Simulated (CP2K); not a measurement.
# C2H7AlO (SMILES [CH3][Al]([CH3])[OH]): PBE/DZVP-MOLOPT-SR-GTH (core potential)

What is the vertical ionisation energy of C2H7AlO at PBE/DZVP-MOLOPT-SR-GTH (core potential)? 

The results are computed with CP2K 2026.2.

## Step 1: The structure to begin with

The species is C2H7AlO (11 atoms), meant as a singlet with charge 0. SMILES: `[CH3][Al]([CH3])[OH]`. The shape is that of a PBE0-D4/def2-TZVP optimisation.

Bond lengths: C1–Al2 1.945 Å, Al2–C3 1.954 Å, Al2–O4 1.705 Å, C1–H5 1.095 Å, C1–H6 1.095 Å, C1–H7 1.092 Å, C3–H8 1.096 Å, C3–H9 1.094 Å, C3–H10 1.094 Å, O4–H11 0.955 Å. Some angles: C1–Al2–C3 124.1°, C1–Al2–O4 115.8°, C3–Al2–O4 120.1°, Al2–C1–H5 111.5°, Al2–C1–H6 111.0°, Al2–C1–H7 111.9°, Al2–C3–H8 110.5°, Al2–C3–H9 112.7°, Al2–C3–H10 111.9°, Al2–O4–H11 123.0°.

## Step 2: The energy at PBE/DZVP-MOLOPT-SR-GTH (core potential)

The input, job.inp:

```
&FORCE_EVAL
   METHOD QUICKSTEP
   &DFT
      BASIS_SET_FILE_NAME BASIS_MOLOPT
      POTENTIAL_FILE_NAME GTH_POTENTIALS
      &QS
         METHOD GPW
         EPS_DEFAULT 1.0E-10
      &END
      &MGRID
         CUTOFF 400
         REL_CUTOFF 50
         NGRIDS 4
      &END
      &POISSON
         PERIODIC NONE
         POISSON_SOLVER MULTIPOLE
      &END
      &SCF
         SCF_GUESS ATOMIC
         EPS_SCF 1.0E-06
         MAX_SCF 30
         &OT
            MINIMIZER DIIS
            PRECONDITIONER FULL_ALL
         &END
         &OUTER_SCF
            EPS_SCF 1.0E-06
            MAX_SCF 5
         &END
      &END
      &XC
         &XC_FUNCTIONAL PBE
         &END
      &END
      &PRINT
         &MOMENTS
            PERIODIC F
            REFERENCE COM
            MAX_MOMENT 1
         &END
         &MO_CUBES
            NLUMO 3
            NHOMO -1
            WRITE_CUBE F
         &END
         &HIRSHFELD OFF
         &END
      &END
   &END
   &SUBSYS
      &CELL
         ABC 9.8 11.5 11.2
         PERIODIC NONE
      &END
      &COORD
         UNIT bohr
         C     -0.0300466     2.8604784    -1.9949839
         Al    -0.4335032    -0.4578806    -0.4660065
         C      1.0157278    -1.4252314     2.7888578
         O     -2.1465399    -2.5887358    -2.1701615
         H      1.9611578     3.4151131    -2.0881474
         H     -0.9883268     4.3155676    -0.8772109
         H     -0.8040785     2.9256740    -3.9073867
         H      2.8920369    -2.2621911     2.5269418
         H     -0.1300132    -2.8253295     3.7879560
         H      1.2604473     0.2040904     4.0368329
         H     -2.4728956    -4.2698362    -1.5977634
      &END
      &TOPOLOGY
         &CENTER_COORDINATES
         &END
      &END
      &KIND C
         BASIS_SET DZVP-MOLOPT-SR-GTH-q4
         POTENTIAL GTH-PBE-q4
      &END
      &KIND Al
         BASIS_SET DZVP-MOLOPT-SR-GTH-q3
         POTENTIAL GTH-PBE-q3
      &END
      &KIND O
         BASIS_SET DZVP-MOLOPT-SR-GTH-q6
         POTENTIAL GTH-PBE-q6
      &END
      &KIND H
         BASIS_SET DZVP-MOLOPT-SR-GTH-q1
         POTENTIAL GTH-PBE-q1
      &END
   &END
&END

&GLOBAL
   PROJECT_NAME job
   RUN_TYPE ENERGY
   PRINT_LEVEL MEDIUM
&END
```

On the command line:

```bash
$ OMP_NUM_THREADS=1 cp2k.psmp job.inp > job.out
```

The program printed:

```text
CP2K| version string:                                       CP2K version 2026.2
[...]
 GLOBAL| Method name                                                        CP2K
[...]
 GLOBAL| Run type                                                         ENERGY
[...]
 DFT| Spin restricted Kohn-Sham (RKS) calculation                            RKS
 DFT| Multiplicity                                                             1
[...]
 DFT| Charge                                                                   0
[...]
 FUNCTIONAL| PBE:
 QS| Method:                                                                 GPW
[...]
 QS| Density cutoff [a.u.]:                                                200.0
[...]
 QS| Relative density cutoff [a.u.]:                                        25.0
[...]
                             - Atoms:                                         11
[...]
                             - Spherical basis functions:                     87
[...]
 Number of electrons:                                                         24
[...]
     1 OT DIIS     0.15E+00    1.3     0.18164024       -30.8903202277 -3.09E+01
[...]
    29 OT DIIS     0.15E+00    1.5     0.00000088       -33.6666961463 -1.50E-10
  *** SCF run converged in    29 steps ***
[...]
  Overlap energy of the core charge distribution:               0.00000170999090
  Self energy of the core charge distribution:                -83.71143648009260
  Core Hamiltonian energy:                                     25.04667259501201
  Hartree energy:                                              35.34489908001586
  Exchange-correlation energy:                                -10.34683305121484
  Total energy:                                               -33.66669614628868
[...]
                     Mulliken Population Analysis
 #  Atom  Element  Kind  Atomic population                           Net charge
       1     C        1          4.435736                             -0.435736
       2     Al       2          2.181175                              0.818825
       3     C        1          4.439612                             -0.439612
       4     O        3          6.459062                             -0.459062
       5     H        4          0.933820                              0.066180
       6     H        4          0.933982                              0.066018
       7     H        4          0.929862                              0.070138
       8     H        4          0.933618                              0.066382
       9     H        4          0.934150                              0.065850
      10     H        4          0.933481                              0.066519
      11     H        4          0.885502                              0.114498
 # Total charge                             24.000000                 -0.000000
[...]
  Dipole moment [Debye]
    X=  0.4533172E+00 Y= -0.4021510E+00 Z=  0.1112046E+01  Total=      1.2664392
[...]
 HOMO - LUMO gap [eV] :    5.743948
 ENERGY| Total FORCE_EVAL ( QS ) energy [hartree]            -33.666696146288679
[...]
```

It took 44 s on 1 thread of Arm Neoverse V2, shared host; peak memory 0.93 GiB.

## Step 3: The doublet cation

The input, molecule.inp:

```
&GLOBAL
  PROJECT molecule
  RUN_TYPE ENERGY
  PRINT_LEVEL MEDIUM
&END GLOBAL

&FORCE_EVAL
  METHOD Quickstep
  &DFT
    BASIS_SET_FILE_NAME BASIS_MOLOPT
    POTENTIAL_FILE_NAME GTH_POTENTIALS
    CHARGE 1
    MULTIPLICITY 2
    UKS T
    # Quickstep
    &QS
      METHOD GPW
      EPS_DEFAULT 1.0E-10
    &END QS
    &MGRID
      CUTOFF 400
      REL_CUTOFF 50
      NGRIDS 4
    &END MGRID
    # isolated system
    &POISSON
      PERIODIC NONE
      POISSON_SOLVER MULTIPOLE
    &END POISSON
    &SCF
      SCF_GUESS ATOMIC
      EPS_SCF 1.0E-05
      MAX_SCF 40
      &OT ON
        MINIMIZER DIIS
        PRECONDITIONER FULL_ALL
      &END OT
      &OUTER_SCF
        EPS_SCF 1.0E-05
        MAX_SCF 2
      &END OUTER_SCF
    &END SCF
    &XC
      &XC_FUNCTIONAL PBE
      &END XC_FUNCTIONAL
    &END XC
    &PRINT
      &MOMENTS
        PERIODIC F
        REFERENCE COM
        MAX_MOMENT 1
      &END MOMENTS
      &MO_CUBES
        NLUMO 2
        NHOMO -1
        WRITE_CUBE F
      &END MO_CUBES
      &HIRSHFELD OFF
      &END HIRSHFELD
    &END PRINT
  &END DFT
  # atoms, cell and kinds
  &SUBSYS
    &CELL
      ABC [angstrom] 9.8 11.5 11.2
      PERIODIC NONE
    &END CELL
    &COORD
      C     -0.015900     1.513700    -1.055700
      Al    -0.229400    -0.242300    -0.246600
      C      0.537500    -0.754200     1.475800
      O     -1.135900    -1.369900    -1.148400
      H      1.037800     1.807200    -1.105000
      H     -0.523000     2.283700    -0.464200
      H     -0.425500     1.548200    -2.067700
      H      1.530400    -1.197100     1.337200
      H     -0.068800    -1.495100     2.004500
      H      0.667000     0.108000     2.136200
      H     -1.308600    -2.259500    -0.845500
    &END COORD
    &TOPOLOGY
      &CENTER_COORDINATES
      &END CENTER_COORDINATES
    &END TOPOLOGY
    &KIND C
      BASIS_SET DZVP-MOLOPT-SR-GTH-q4
      POTENTIAL GTH-PBE-q4
    &END KIND
    &KIND Al
      BASIS_SET DZVP-MOLOPT-SR-GTH-q3
      POTENTIAL GTH-PBE-q3
    &END KIND
    &KIND O
      BASIS_SET DZVP-MOLOPT-SR-GTH-q6
      POTENTIAL GTH-PBE-q6
    &END KIND
    &KIND H
      BASIS_SET DZVP-MOLOPT-SR-GTH-q1
      POTENTIAL GTH-PBE-q1
    &END KIND
  &END SUBSYS
&END FORCE_EVAL
```

On the command line:

```bash
$ OMP_NUM_THREADS=1 cp2k.psmp -i molecule.inp -o molecule.out
```

The program printed, cut to the lines that bear on the results:

```text
CP2K| version string:                                       CP2K version 2026.2
[...]
 GLOBAL| Method name                                                        CP2K
[...]
 GLOBAL| Run type                                                         ENERGY
[...]
 DFT| Spin unrestricted (spin-polarized) Kohn-Sham calculation               UKS
 DFT| Multiplicity                                                             2
[...]
 DFT| Charge                                                                   1
[...]
 FUNCTIONAL| PBE:
 QS| Method:                                                                 GPW
[...]
 QS| Density cutoff [a.u.]:                                                200.0
[...]
 QS| Relative density cutoff [a.u.]:                                        25.0
[...]
                             - Atoms:                                         11
[...]
                             - Spherical basis functions:                     87
[...]
 Number of electrons:                                                         12
[...]
     1 OT DIIS     0.15E+00    2.3     0.09576844       -30.4230938468 -3.04E+01
[...]
    11 OT DIIS     0.15E+00    2.6     0.00000499       -33.3224154066 -3.07E-08
  *** SCF run converged in    11 steps ***
[...]
  Overlap energy of the core charge distribution:               0.00000170999102
  Self energy of the core charge distribution:                -83.71143648009260
  Core Hamiltonian energy:                                     24.71365226973325
  Hartree energy:                                              35.68356588866025
  Exchange-correlation energy:                                -10.00819879486443
  Total energy:                                               -33.32241540657251
[...]
                     Mulliken Population Analysis
 #  Atom  Element  Kind  Atomic population (alpha,beta) Net charge  Spin moment
       1     C        1         2.300264     1.989385    -0.289649     0.310879
       2     Al       2         1.024467     0.920317     1.055216     0.104151
       3     C        1         2.334891     1.938148    -0.273039     0.396743
       4     O        3         3.249938     3.088160    -0.338098     0.161778
[...]
  Dipole moment [Debye]
    X=  0.1559695E+01 Y=  0.5676029E+00 Z=  0.2426855E+01  Total=      2.9401446
[...]
 HOMO - LUMO gap [eV] :    0.550637
 ENERGY| Total FORCE_EVAL ( QS ) energy [hartree]            -33.322415406572510
[...]
```

It took 2.2 min on 1 thread of Arm Neoverse V2, shared host; peak memory 1.2 GiB.

## Step 4: Summary of results

At PBE/DZVP-MOLOPT-SR-GTH (core potential):

| quantity | value |
| --- | --- |
| singlet C2H7AlO: total energy | -33.66670 Eh |
| singlet C2H7AlO: dipole moment | 1.27 D |
| singlet C2H7AlO: HOMO energy | -6.27 eV |
| singlet C2H7AlO: LUMO energy | -0.53 eV |
| singlet C2H7AlO: HOMO–LUMO gap | 5.74 eV |
| doublet cation: total energy | -33.32242 Eh |
| doublet cation: HOMO energy (highest over α and β) | -12.98 eV |
| doublet cation: LUMO energy (lowest over α and β) | -12.43 eV |
| doublet cation: ⟨S²⟩ | 0.755 |
| vertical ionisation energy (to the doublet cation) | 9.368 eV |

In words: Removing an electron at fixed nuclei costs 9.37 eV (216 kcal/mol). The negative HOMO energy of the first species, 6.27 eV, lies 3.10 eV below that difference.
